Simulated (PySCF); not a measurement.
# CH₇BGe: NMR shieldings, spin-spin couplings, relativistic core levels

Wanted: NMR shieldings, spin-spin couplings, relativistic core levels for CH₇BGe (`[BH2][GeH2][CH3]`).

Programs: PySCF 2.14.0, with routines of our own; each step states its level. All values are computed. Atoms count from 0.

### 1 The system as given

10 atoms, charge 0, multiplicity 1; geometry from: GFN2-xTB.

### 2 Optimising the geometry at PBE0-D3(BJ)/def2-SVP

The job: settings as JSON, then the geometry in Å.

```
{"job": {"xc": "PBE0", "basis": "def2-SVP", "d3": "d3bj", "grid": 1, "maxiter": 30, "shake": 0.01, "kind": "geom"}, "charge": 0, "multiplicity": 1}
B      1.894680    -0.214420     0.037560
Ge     0.100920     0.693180    -0.288850
C     -1.419850    -0.485810     0.220210
H      2.360420    -0.918210    -0.758490
H      2.456000    -0.044750     1.021150
H     -0.172090     1.096680    -1.718540
H     -0.116300     1.989980     0.450580
H     -1.320520    -0.735800     1.277840
H     -1.374580    -1.400120    -0.327030
H     -2.358250    -0.001670     0.064510
```

Launch:

```bash
> OMP_NUM_THREADS=1 python heavy_run.py task.json out
```

The driver reads the jobs from task.json and runs them one after another.

Output:

```text
step   0  E = -2143.45801888  max force = 0.029026
step   1  E = -2143.46488095  max force = 0.004185
step   2  E = -2143.46505675  max force = 0.000572
step   3  E = -2143.46506599  max force = 0.000197
optimisation converged
```

Run time: 11 s. Hardware: 1 thread of Arm Neoverse V2, shared host; peak memory 0.39 GiB.

Relaxation path:

| step | energy from step 0 (eV) | largest force component (eV/Å) |
| --- | --- | --- |
| 0 | 0.0000 | 1.4926 |
| 1 | -0.1867 | 0.2152 |
| 2 | -0.1915 | 0.0294 |
| 3 | -0.1918 | 0.0101 |

Close pairs (by a distance rule), those that changed most:

| bond | before (Å) | after (Å) | change (Å) |
| --- | --- | --- | --- |
| B0–H4 | 1.145 | 1.209 | +0.064 |
| B0–H3 | 1.160 | 1.209 | +0.049 |
| Ge1–H6 | 1.509 | 1.545 | +0.037 |
| Ge1–H5 | 1.510 | 1.545 | +0.035 |
| C2–H8 | 1.067 | 1.099 | +0.032 |
| C2–H9 | 1.067 | 1.099 | +0.032 |
| B0–Ge1 | 2.037 | 2.061 | +0.024 |
| Ge1–C2 | 1.990 | 1.970 | -0.021 |

The end geometry stands in the next job.

| at the end point | value |
| --- | --- |
| rotational constants (GHz, main isotopes) | 11.997, 5.665, 4.299 |
| dipole moment (D) | 0.66 |

### 3 NMR shieldings: PBE0/pcJ-1 Ge:dyall-v2z, spin–orbit

The job: settings as JSON, then the geometry in Å.

```
{"job": {"kind": "hnmr", "xc": "PBE0", "basis": {"default": "pcJ-1", "Ge": "dyall-v2z"}, "rel": "so"}, "charge": 0, "multiplicity": 1}
B      1.900048    -0.213726    -0.034192
Ge     0.049109     0.640541    -0.335273
C     -1.328964    -0.634418     0.261071
H      2.393640    -0.941184    -0.863846
H      2.501150    -0.051889     1.001974
H     -0.215850     0.970010    -1.821479
H     -0.137336     1.948823     0.465653
H     -1.207635    -0.864034     1.329192
H     -1.269576    -1.570261    -0.311985
H     -2.323675    -0.192112     0.108916
```

Level: PBE0/pcJ-1 Ge:dyall-v2z GIAO NMR shielding, X2C with spin-orbit coupling, screened-nuclear two-electron part, Gaussian nuclei, gas phase.

Output:

```text
spin-free SCF
coarse grid: 35080 points
cycle   1  E = -2165.6025447009  dE = -2.283e-01  |g| = 4.570e-01  |ddm| = 2.234e+00
cycle   2  E = -2165.5871004173  dE =  1.544e-02  |g| = 5.997e-01  |ddm| = 4.715e-01
cycle   3  E = -2165.6284524479  dE = -4.135e-02  |g| = 2.927e-02  |ddm| = 2.652e-01
cycle   4  E = -2165.6285231955  dE = -7.075e-05  |g| = 1.256e-02  |ddm| = 2.767e-02
cycle   5  E = -2165.6285614866  dE = -3.829e-05  |g| = 2.854e-03  |ddm| = 1.053e-02
cycle   6  E = -2165.6285627367  dE = -1.250e-06  |g| = 9.980e-04  |ddm| = 2.486e-03
final grid: 73064 points
cycle   7  E = -2165.6286427903  dE =  7.758e-08  |g| = 1.392e-03  |ddm| = 2.102e-03
cycle   8  E = -2165.6286424522  dE =  3.380e-07  |g| = 1.783e-03  |ddm| = 2.199e-03
cycle   9  E = -2165.6286432332  dE = -7.810e-07  |g| = 8.137e-05  |ddm| = 1.270e-03
cycle  10  E = -2165.6286432344  dE = -1.202e-09  |g| = 3.428e-05  |ddm| = 8.413e-05
converged SCF energy = -2165.6286432344
two-component SCF
cycle   1  E = -2165.5913554530  dE = -2.166e+03  |FDS-SDF| = 1.504e+01
cycle   2  E = -2165.6715450397  dE = -8.019e-02  |FDS-SDF| = 7.131e-02
cycle   3  E = -2165.6716002623  dE = -5.522e-05  |FDS-SDF| = 2.465e-03
cycle   4  E = -2165.6716008626  dE = -6.003e-07  |FDS-SDF| = 1.452e-03
cycle   5  E = -2165.6716009560  dE = -9.340e-08  |FDS-SDF| = 4.732e-04
cycle   6  E = -2165.6716009733  dE = -1.730e-08  |FDS-SDF| = 3.247e-05
converged, E = -2165.6716009733

Field gradients (au) and densities at the nuclei (bohr^-3)
atom        Vxx        Vyy        Vzz        centre      nuclear mean
  0 B     -0.2821    -0.3304     0.6125         70.984         70.983
  1 Ge     0.2173     0.2997    -0.5169      29255.430      29226.054
  2 C     -0.0183    -0.0217     0.0399        125.724        125.722
  3 H     -0.0804    -0.1155     0.1959          0.452          0.452
  4 H     -0.0804    -0.1155     0.1959          0.452          0.452
  5 H     -0.0661    -0.0676     0.1337          0.408          0.408
  6 H     -0.0660    -0.0676     0.1336          0.408          0.408
  7 H     -0.1442    -0.1472     0.2914          0.467          0.467
  8 H     -0.1444    -0.1475     0.2919          0.467          0.467
  9 H     -0.1443    -0.1472     0.2914          0.466          0.466
without picture change
  1 Ge                          -0.5327                     45024.090

Core orbital energies (eV)
atom   shell        mean    spread
  1 Ge 1s       -11005.479   0.000
  1 Ge 2s        -1390.334   0.000
  1 Ge 3s         -175.781   0.000
  1 Ge 4s          -16.674   0.000
  1 Ge 2p1/2     -1235.025   0.000
  1 Ge 2p3/2     -1203.266   0.006
  1 Ge 3p1/2      -124.177   0.000
  1 Ge 3p3/2      -119.834   0.020
  1 Ge 3d3/2       -32.397   0.028
  1 Ge 3d5/2       -31.811   0.058

Shielding tensors (ppm)
atom      isotropic    diamagn.    paramagn.     s11        s22        s33       span
  0 B       -25.54      192.97     -218.51    -161.15     -56.95     141.50     302.65
  1 Ge     1777.85     2651.32     -873.47    1758.64    1765.88    1809.02      50.38
  2 C       195.65      249.24      -53.59     192.78     194.09     200.09       7.31
  3 H        20.38       28.67       -8.29       7.32      26.51      27.32      20.01
  4 H        20.37       28.66       -8.29       7.38      26.49      27.23      19.85
  5 H        27.34       28.34       -1.00      21.79      22.56      37.68      15.89
  6 H        27.37       28.41       -1.04      21.88      22.54      37.69      15.81
  7 H        31.15       29.72        1.43      25.54      28.54      39.37      13.83
  8 H        31.13       29.66        1.47      25.51      28.49      39.39      13.88
  9 H        30.73       29.06        1.67      25.76      27.76      38.68      12.92
```

Wall time 69 s (1 thread of Arm Neoverse V2, shared host); peak memory 1.2 GiB.

From this job:

| quantity | value |
| --- | --- |
| energy from spin-orbit coupling | -0.0430 Eh |

The fields below are evaluated on a grid from the run's orbitals.

Frontier orbitals at PBE0/dyall-v2z+pcJ-1, with the share of their density that lies nearest to each atom:

| orbital | energy (eV) | lies on |
| --- | --- | --- |
| HOMO | -8.04 | B0 34 %; Ge1 23 %; H3, H4 about 8 % each |
| LUMO | -2.33 | B0 58 %; H3, H4 about 13 % each |

ELF in a plane through or near 4 of the atoms.

Values, 10 rows by 14 columns:
```
0.00 0.00 0.00 0.00 0.00 0.00 0.00 0.00 0.00 0.00 0.00 0.00 0.00 0.00
0.00 0.00 0.00 0.00 0.00 0.00 0.01 0.01 0.00 0.00 0.00 0.00 0.00 0.00
0.00 0.00 0.00 0.00 0.00 0.03 0.11 0.16 0.08 0.01 0.00 0.00 0.00 0.00
0.00 0.00 0.00 0.01 0.12 0.33 0.20 0.19 0.28 0.04 0.02 0.02 0.00 0.00
0.00 0.00 0.01 0.03 0.30 0.90 0.43 0.63 0.38 0.50 0.97 0.97 0.06 0.00
0.00 0.01 0.13 0.48 0.71 0.47 0.67 0.42 0.78 0.23 0.99 0.96 0.12 0.00
0.00 0.01 0.11 0.44 0.45 0.07 0.12 0.15 0.56 0.65 0.34 0.14 0.01 0.00
0.00 0.00 0.02 0.07 0.07 0.01 0.00 0.02 0.13 0.19 0.08 0.02 0.00 0.00
0.00 0.00 0.00 0.00 0.00 0.00 0.00 0.00 0.00 0.00 0.00 0.00 0.00 0.00
0.00 0.00 0.00 0.00 0.00 0.00 0.00 0.00 0.00 0.00 0.00 0.00 0.00 0.00
```
The map spans 10.0 Å across and 8.7 Å up, centred on the molecule. Atoms in the plane (x, y in Å): B0 (-1.8, -0.3), Ge1 (-0.1, 0.8), C2 (1.4, -0.5), H9 (2.4, 0.1).

On the surface of density 0.002 e/bohr³ the electrostatic potential runs from -0.20 to 1.67 V.

### 4 Spin-spin couplings: PBE0/pcJ-1 Ge:dyall-v2z, spin–orbit

Settings changed since step 3:

```diff
@@ -1,2 +1,2 @@
-{"job": {"kind": "hnmr", "xc": "PBE0", "basis": {"default": "pcJ-1", "Ge": "dyall-v2z"}, "rel": "so"}, "charge": 0, "multiplicity": 1}
+{"job": {"kind": "hj", "xc": "PBE0", "basis": {"default": "pcJ-1", "Ge": "dyall-v2z"}, "rel": "so", "atoms": [1]}, "charge": 0, "multiplicity": 1}
 B      1.900048    -0.213726    -0.034192
```

Method: PBE0/pcJ-1 Ge:dyall-v2z indirect spin-spin coupling, X2C with spin-orbit coupling, screened-nuclear two-electron part, Gaussian nuclei, gas phase.

Output:

```text
spin-free SCF
coarse grid: 35080 points
cycle   1  E = -2165.6025447009  dE = -2.283e-01  |g| = 4.570e-01  |ddm| = 2.234e+00
cycle   2  E = -2165.5871004173  dE =  1.544e-02  |g| = 5.997e-01  |ddm| = 4.715e-01
cycle   3  E = -2165.6284524479  dE = -4.135e-02  |g| = 2.927e-02  |ddm| = 2.652e-01
cycle   4  E = -2165.6285231955  dE = -7.075e-05  |g| = 1.256e-02  |ddm| = 2.767e-02
cycle   5  E = -2165.6285614866  dE = -3.829e-05  |g| = 2.854e-03  |ddm| = 1.053e-02
cycle   6  E = -2165.6285627367  dE = -1.250e-06  |g| = 9.980e-04  |ddm| = 2.486e-03
final grid: 73064 points
cycle   7  E = -2165.6286427903  dE =  7.758e-08  |g| = 1.392e-03  |ddm| = 2.102e-03
cycle   8  E = -2165.6286424522  dE =  3.380e-07  |g| = 1.783e-03  |ddm| = 2.199e-03
cycle   9  E = -2165.6286432332  dE = -7.810e-07  |g| = 8.137e-05  |ddm| = 1.270e-03
cycle  10  E = -2165.6286432344  dE = -1.202e-09  |g| = 3.428e-05  |ddm| = 8.413e-05
converged SCF energy = -2165.6286432344
two-component SCF
cycle   1  E = -2165.5913554530  dE = -2.166e+03  |FDS-SDF| = 1.504e+01
cycle   2  E = -2165.6715450397  dE = -8.019e-02  |FDS-SDF| = 7.131e-02
cycle   3  E = -2165.6716002623  dE = -5.522e-05  |FDS-SDF| = 2.465e-03
cycle   4  E = -2165.6716008626  dE = -6.003e-07  |FDS-SDF| = 1.452e-03
cycle   5  E = -2165.6716009560  dE = -9.340e-08  |FDS-SDF| = 4.732e-04
cycle   6  E = -2165.6716009733  dE = -1.730e-08  |FDS-SDF| = 3.247e-05
converged, E = -2165.6716009733

Indirect spin-spin couplings
  i        j     bonds      J/Hz   K/1e19 T2/J   anisotropy/Hz
  1  73Ge   0  11B    1      -31.64      234.61       -25.7
  1  73Ge   2  13C    1      -13.37      126.46       -27.5
  1  73Ge   3   1H    2       -4.16        9.90         1.7
  1  73Ge   4   1H    2       -4.18        9.94         1.8
  1  73Ge   5   1H    1      -83.80      199.38       -18.2
  1  73Ge   6   1H    1      -83.97      199.80       -18.2
  1  73Ge   7   1H    2        2.02       -4.80        -2.7
  1  73Ge   8   1H    2        2.02       -4.81        -2.7
  1  73Ge   9   1H    2        3.63       -8.64        -2.6
```

It took 52 s on 1 thread of Arm Neoverse V2, shared host; peak memory 0.87 GiB.

In short:

| quantity | value |
| --- | --- |
| energy from spin-orbit coupling | -0.0430 Eh |

### 5 Relativistic core levels: PBE0/pcJ-1 Ge:dyall-v2z, spin–orbit

Settings changed since step 4:

```diff
@@ -1,2 +1,2 @@
-{"job": {"kind": "hj", "xc": "PBE0", "basis": {"default": "pcJ-1", "Ge": "dyall-v2z"}, "rel": "so", "atoms": [1]}, "charge": 0, "multiplicity": 1}
+{"job": {"kind": "hxps", "xc": "PBE0", "basis": {"default": "pcJ-1", "Ge": "dyall-v2z"}, "rel": "so", "holes": [[1, "2p"]]}, "charge": 0, "multiplicity": 1}
 B      1.900048    -0.213726    -0.034192
```

Method: PBE0/pcJ-1 Ge:dyall-v2z core ionisation, delta-SCF with one localised hole, X2C with spin-orbit coupling, screened-nuclear two-electron part, Gaussian nuclei, gas phase.

Output:

```text
spin-free SCF
coarse grid: 35080 points
cycle   1  E = -2165.6025447009  dE = -2.283e-01  |g| = 4.570e-01  |ddm| = 2.234e+00
cycle   2  E = -2165.5871004173  dE =  1.544e-02  |g| = 5.997e-01  |ddm| = 4.715e-01
cycle   3  E = -2165.6284524479  dE = -4.135e-02  |g| = 2.927e-02  |ddm| = 2.652e-01
cycle   4  E = -2165.6285231955  dE = -7.075e-05  |g| = 1.256e-02  |ddm| = 2.767e-02
cycle   5  E = -2165.6285614866  dE = -3.829e-05  |g| = 2.854e-03  |ddm| = 1.053e-02
cycle   6  E = -2165.6285627367  dE = -1.250e-06  |g| = 9.980e-04  |ddm| = 2.486e-03
final grid: 73064 points
cycle   7  E = -2165.6286427903  dE =  7.758e-08  |g| = 1.392e-03  |ddm| = 2.102e-03
cycle   8  E = -2165.6286424522  dE =  3.380e-07  |g| = 1.783e-03  |ddm| = 2.199e-03
cycle   9  E = -2165.6286432332  dE = -7.810e-07  |g| = 8.137e-05  |ddm| = 1.270e-03
cycle  10  E = -2165.6286432344  dE = -1.202e-09  |g| = 3.428e-05  |ddm| = 8.413e-05
converged SCF energy = -2165.6286432344
two-component SCF
cycle   1  E = -2165.5913554530  dE = -2.166e+03  |FDS-SDF| = 1.504e+01
cycle   2  E = -2165.6715450397  dE = -8.019e-02  |FDS-SDF| = 7.131e-02
cycle   3  E = -2165.6716002623  dE = -5.522e-05  |FDS-SDF| = 2.465e-03
cycle   4  E = -2165.6716008626  dE = -6.003e-07  |FDS-SDF| = 1.452e-03
cycle   5  E = -2165.6716009560  dE = -9.340e-08  |FDS-SDF| = 4.732e-04
cycle   6  E = -2165.6716009733  dE = -1.730e-08  |FDS-SDF| = 3.247e-05
converged, E = -2165.6716009733

Field gradients (au) and densities at the nuclei (bohr^-3)
atom        Vxx        Vyy        Vzz        centre      nuclear mean
  0 B     -0.2821    -0.3304     0.6125         70.984         70.983
  1 Ge     0.2173     0.2997    -0.5169      29255.430      29226.054
  2 C     -0.0183    -0.0217     0.0399        125.724        125.722
  3 H     -0.0804    -0.1155     0.1959          0.452          0.452
  4 H     -0.0804    -0.1155     0.1959          0.452          0.452
  5 H     -0.0661    -0.0676     0.1337          0.408          0.408
  6 H     -0.0660    -0.0676     0.1336          0.408          0.408
  7 H     -0.1442    -0.1472     0.2914          0.467          0.467
  8 H     -0.1444    -0.1475     0.2919          0.467          0.467
  9 H     -0.1443    -0.1472     0.2914          0.466          0.466
without picture change
  1 Ge                          -0.5327                     45024.090

Core orbital energies (eV)
atom   shell        mean    spread
  1 Ge 1s       -11005.479   0.000
  1 Ge 2s        -1390.334   0.000
  1 Ge 3s         -175.781   0.000
  1 Ge 4s          -16.674   0.000
  1 Ge 2p1/2     -1235.025   0.000
  1 Ge 2p3/2     -1203.266   0.006
  1 Ge 3p1/2      -124.177   0.000
  1 Ge 3p3/2      -119.834   0.020
  1 Ge 3d3/2       -32.397   0.028
  1 Ge 3d5/2       -31.811   0.058

hole in 2p3/2 of atom 1
cycle   1  E = -2119.7238108385  dE = -2.120e+03  |FDS-SDF| = 6.563e+00
cycle   2  E = -2119.6288140924  dE =  9.500e-02  |FDS-SDF| = 5.632e+00
cycle   3  E = -2120.8161594875  dE = -1.187e+00  |FDS-SDF| = 6.098e-01
cycle   4  E = -2120.8337929721  dE = -1.763e-02  |FDS-SDF| = 7.577e-02
cycle   5  E = -2120.8343291483  dE = -5.362e-04  |FDS-SDF| = 3.124e-02
cycle   6  E = -2120.8345762314  dE = -2.471e-04  |FDS-SDF| = 2.279e-03
cycle   7  E = -2120.8345773390  dE = -1.108e-06  |FDS-SDF| = 5.905e-04
cycle   8  E = -2120.8345774477  dE = -1.088e-07  |FDS-SDF| = 1.092e-04
cycle   9  E = -2120.8345774525  dE = -4.753e-09  |FDS-SDF| = 3.834e-05
converged, E = -2120.8345774525

Core binding energies (eV)
atom   line    delta-SCF   -orbital   splitting
  1 Ge 2p3/2    1220.079    1203.27    31.759
```

Run time: 39 s. Hardware: 1 thread of Arm Neoverse V2, shared host; peak memory 0.95 GiB.

Key values:

| quantity | value |
| --- | --- |
| energy from spin-orbit coupling | -0.0430 Eh |

### 6 NMR shieldings: PBE0/pcJ-1 Ge:dyall-v2z, spin-free

Settings changed since step 5:

```diff
@@ -1,2 +1,2 @@
-{"job": {"kind": "hxps", "xc": "PBE0", "basis": {"default": "pcJ-1", "Ge": "dyall-v2z"}, "rel": "so", "holes": [[1, "2p"]]}, "charge": 0, "multiplicity": 1}
+{"job": {"kind": "hnmr", "xc": "PBE0", "basis": {"default": "pcJ-1", "Ge": "dyall-v2z"}, "rel": "sf"}, "charge": 0, "multiplicity": 1}
 B      1.900048    -0.213726    -0.034192
```

Method: PBE0/pcJ-1 Ge:dyall-v2z GIAO NMR shielding, spin-free X2C, Gaussian nuclei, gas phase.

Output:

```text
spin-free SCF
coarse grid: 35080 points
cycle   1  E = -2165.6025447009  dE = -2.283e-01  |g| = 4.570e-01  |ddm| = 2.234e+00
cycle   2  E = -2165.5871004173  dE =  1.544e-02  |g| = 5.997e-01  |ddm| = 4.715e-01
cycle   3  E = -2165.6284524479  dE = -4.135e-02  |g| = 2.927e-02  |ddm| = 2.652e-01
cycle   4  E = -2165.6285231955  dE = -7.075e-05  |g| = 1.256e-02  |ddm| = 2.767e-02
cycle   5  E = -2165.6285614866  dE = -3.829e-05  |g| = 2.854e-03  |ddm| = 1.053e-02
cycle   6  E = -2165.6285627367  dE = -1.250e-06  |g| = 9.980e-04  |ddm| = 2.486e-03
final grid: 73064 points
cycle   7  E = -2165.6286427903  dE =  7.758e-08  |g| = 1.392e-03  |ddm| = 2.102e-03
cycle   8  E = -2165.6286424522  dE =  3.380e-07  |g| = 1.783e-03  |ddm| = 2.199e-03
cycle   9  E = -2165.6286432332  dE = -7.810e-07  |g| = 8.137e-05  |ddm| = 1.270e-03
cycle  10  E = -2165.6286432344  dE = -1.202e-09  |g| = 3.428e-05  |ddm| = 8.413e-05
converged SCF energy = -2165.6286432344
check of the scalar solution
cycle   1  E = -2165.6286432344  dE = -2.166e+03  |FDS-SDF| = 3.428e-05
cycle   2  E = -2165.6286432346  dE = -1.801e-10  |FDS-SDF| = 2.908e-05
converged, E = -2165.6286432346

Field gradients (au) and densities at the nuclei (bohr^-3)
atom        Vxx        Vyy        Vzz        centre      nuclear mean
  0 B     -0.2821    -0.3304     0.6125         70.984         70.983
  1 Ge     0.2172     0.2996    -0.5168      29253.792      29224.416
  2 C     -0.0182    -0.0216     0.0399        125.724        125.722
  3 H     -0.0804    -0.1155     0.1959          0.452          0.452
  4 H     -0.0804    -0.1155     0.1959          0.452          0.452
  5 H     -0.0661    -0.0676     0.1337          0.408          0.408
  6 H     -0.0660    -0.0676     0.1336          0.408          0.408
  7 H     -0.1442    -0.1472     0.2914          0.467          0.467
  8 H     -0.1444    -0.1475     0.2919          0.467          0.467
  9 H     -0.1443    -0.1472     0.2914          0.466          0.466
without picture change
  1 Ge                          -0.5326                     45024.360

Core orbital energies (eV)
atom   shell        mean    spread
  1 Ge 1s       -11005.584   0.000
  1 Ge 2s        -1390.354   0.000
  1 Ge 3s         -175.784   0.000
  1 Ge 4s          -16.675   0.000
  1 Ge 2p        -1213.706   0.010
  1 Ge 3p         -121.259   0.032
  1 Ge 3d          -32.046   0.088

Shielding tensors (ppm)
atom      isotropic    diamagn.    paramagn.     s11        s22        s33       span
  0 B       -26.90      193.44     -220.34    -163.02     -57.18     139.49     302.51
  1 Ge     1586.17     2768.10    -1181.93    1566.12    1575.49    1616.89      50.77
  2 C       193.27      250.15      -56.88     190.25     191.84     197.72       7.47
  3 H        20.50       28.67       -8.17       7.40      26.62      27.47      20.07
  4 H        20.48       28.66       -8.17       7.44      26.61      27.40      19.95
  5 H        27.11       28.42       -1.31      21.42      22.12      37.77      16.35
  6 H        27.10       28.48       -1.38      21.51      22.00      37.79      16.28
  7 H        31.20       29.72        1.48      25.64      28.58      39.38      13.74
  8 H        31.18       29.65        1.53      25.61      28.53      39.41      13.80
  9 H        30.80       29.05        1.75      25.91      27.81      38.70      12.79
```

Run time: 24 s. Hardware: 1 thread of Arm Neoverse V2, shared host; peak memory 1 GiB.

(Continued in part 2 of 2.)
